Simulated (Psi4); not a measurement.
# SbH2Cl (SMILES [H][Sb]([H])[Cl]) at HF-D4/def2-TZVPPD (density fitting, core potential)

What is the electrostatic solvation energy at fixed shape (C-PCM, chlorobenzene) of SbH2Cl at HF-D4/def2-TZVPPD (density fitting, core potential)? 

Program for the calculation: Psi4 1.11.

2 further runs of the same task are left out: 2 set aside as unsound or not needed.

## 1. The molecule

SbH2Cl: 4 atoms, total charge 0, spin state singlet. As SMILES, `[H][Sb]([H])[Cl]`. The shape comes from GFN2-xTB, which is rough for such elements, and wasn't checked as a minimum.

Bond lengths: Sb1–Cl4 2.339 Å, Sb1–H2 1.703 Å, Sb1–H3 1.703 Å. Angles: H2–Sb1–Cl4 92.2°, H3–Sb1–Cl4 92.3°, H2–Sb1–H3 87.7°.

## 2. The energy at HF-D4/def2-TZVPPD (density fitting, core potential)

The input, job.inp:

```
memory 1600 mb

molecule m {
  0 1
  Sb     0.057890     0.113810     0.814180
  H      1.451710     0.120940    -0.163880
  H     -0.570030     1.338380    -0.188270
  Cl    -0.939570    -1.573130    -0.462030
  symmetry c1
}

set {
  basis def2-TZVPPD
  scf_type df
}

e_tot, wfn = energy('hf-d4', return_wfn=True)
print_variables()
```

Run with:

```console
$ psi4 -n 1 job.inp job.out
```

job.out:

```text
[...]
    !!!  WARNING: ECP capability is in beta. Please check occupations closely.  !!!
[...]
  Running in c1 symmetry.
[...]
  Nuclear repulsion =  109.099056929227302
[...]
  Multiplicity = 1
[...]
  Nalpha       = 21
  Nbeta        = 21
[...]
    Number of basis functions: 141
[...]
   @DF-RHF iter   1:  -699.85636034588890   -1.75402e+00   3.75437e-03 ADIIS/DIIS
[...]
   @DF-RHF iter   8:  -699.96812648762705   -1.35703e-07   6.51640e-07 DIIS
[...]
    Orbital Energies [Eh]
    ---------------------
    Doubly Occupied:
       1A   -104.814015     2A    -10.542805     3A     -8.009456
       4A     -8.008320     5A     -8.008271     6A     -6.558108
       7A     -4.630812     8A     -4.626694     9A     -4.622061
      10A     -1.663750    11A     -1.660267    12A     -1.654978
      13A     -1.653279    14A     -1.648640    15A     -1.071373
      16A     -0.749420    17A     -0.502746    18A     -0.501995
      19A     -0.466891    20A     -0.433945    21A     -0.375748
[...]
  @DF-RHF Final Energy:  -699.96812648762705
   => Energetics <=
    Nuclear Repulsion Energy =            109.0990569292273022
    One-Electron Energy =               -1273.7072980096386345
    Two-Electron Energy =                 464.6500777956774755
    Total Energy =                       -699.9681264876270461
[...]
 Multipole Moments:
 ------------------------------------------------------------------------------------
     Multipole            Electronic (a.u.)      Nuclear  (a.u.)        Total (a.u.)
 ------------------------------------------------------------------------------------
 L = 1.  Multiply by 2.5417464519 to convert [e a0] to [Debye]
 Dipole X            :         13.8726270          -13.4506663            0.4219607
 Dipole Y            :         23.5515974          -22.8362372            0.7153601
 Dipole Z            :         21.8958941          -21.3041980            0.5916961
 Magnitude           :                                                    1.0197525
[...]
```

It took 3.9 s on 1 thread of AMD EPYC 9R45 (Zen 5), shared host; peak memory 0.27 GiB.

## 3. The energy at HF-D4/def2-TZVPPD (density fitting, core potential, C-PCM chlorobenzene)

The input, calc.inp:

```
memory 1.6 GB

molecule system {
  0 1
  Sb     0.057890     0.113810     0.814180
  H      1.451710     0.120940    -0.163880
  H     -0.570030     1.338380    -0.188270
  Cl    -0.939570    -1.573130    -0.462030
  units angstrom
  symmetry c1
}

set globals {
  basis def2-TZVPPD
  scf_type df
  pcm true
}

pcm = {
  Units = Angstrom
  Medium {
    SolverType = CPCM
    Solvent = Chlorobenzene
  }
  Cavity {
    Type = GePol
    RadiiSet = UFF
    Scaling = False
    Area = 0.4
    Mode = Implicit
  }
}

E, wfn = energy('hf-d4', return_wfn=True)
```

Run with:

```console
$ psi4 calc.inp calc.out -n 1
```

calc.out:

```text
[...]
    !!!  WARNING: ECP capability is in beta. Please check occupations closely.  !!!
[...]
  Running in c1 symmetry.
[...]
  Nuclear repulsion =  109.099056929227302
[...]
  Multiplicity = 1
[...]
  Nalpha       = 21
  Nbeta        = 21
[...]
    Number of basis functions: 141
[...]
   @DF-RHF iter   1:  -699.87842713956559   -1.74448e+00   3.56949e-03 ADIIS/DIIS
[...]
   @DF-RHF iter   8:  -699.97505381410292   -8.25961e-08   5.86508e-07 DIIS
[...]
    Orbital Energies [Eh]
    ---------------------
    Doubly Occupied:
       1A   -104.812413     2A    -10.541775     3A     -8.008455
       4A     -8.007414     5A     -8.007371     6A     -6.545682
       7A     -4.618755     8A     -4.613945     9A     -4.609371
      10A     -1.651862    11A     -1.647747    12A     -1.642601
      13A     -1.640564    14A     -1.635767    15A     -1.072218
      16A     -0.737115    17A     -0.500123    18A     -0.494395
      19A     -0.467273    20A     -0.429731    21A     -0.364441
[...]
  @DF-RHF Final Energy:  -699.97505381410292
   => Energetics <=
    Nuclear Repulsion Energy =            109.0990569292273022
    One-Electron Energy =               -1273.6636978922417711
    Two-Electron Energy =                 464.6079459377198191
    PCM Polarization Energy =              -0.0083955859149730
    Total Energy =                       -699.9750538141028073
[...]
 Multipole Moments:
 ------------------------------------------------------------------------------------
     Multipole            Electronic (a.u.)      Nuclear  (a.u.)        Total (a.u.)
 ------------------------------------------------------------------------------------
 L = 1.  Multiply by 2.5417464519 to convert [e a0] to [Debye]
 Dipole X            :         14.0234022          -13.4506663            0.5727358
 Dipole Y            :         23.8084932          -22.8362372            0.9722560
 Dipole Z            :         22.1518801          -21.3041980            0.8476821
 Magnitude           :                                                    1.4113373
[...]
```

Wall time 5.4 s (1 thread of AMD EPYC 9R45 (Zen 5), shared host); peak memory 0.27 GiB.

## 4. Summary of results

Level: HF-D4/def2-TZVPPD (density fitting, core potential).

| quantity | value |
| --- | --- |
| gas phase: total energy | -699.96813 Eh |
| gas phase: dipole moment | 2.59 D |
| gas phase: HOMO energy | -10.22 eV |
| gas phase: LUMO energy | 1.08 eV |
| gas phase: HOMO–LUMO gap | 11.31 eV |
| gas phase: dispersion energy | -26.16 kJ/mol |
| C-PCM, chlorobenzene: total energy | -699.97505 Eh |
| C-PCM, chlorobenzene: dipole moment | 3.59 D |
| C-PCM, chlorobenzene: HOMO energy | -9.92 eV |
| C-PCM, chlorobenzene: LUMO energy | 1.42 eV |
| C-PCM, chlorobenzene: HOMO–LUMO gap | 11.34 eV |
| C-PCM, chlorobenzene: dispersion energy | -26.16 kJ/mol |
| C-PCM, chlorobenzene: solvent term in the energy | -22.0 kJ/mol |
| energy change from gas to solvent at fixed shape | -0.189 eV |

In words: The solvent model (C-PCM, chlorobenzene) lowers the energy by 0.19 eV (−18.2 kJ/mol) at the same shape. It holds the electrostatic part alone, without cavity or dispersion terms.
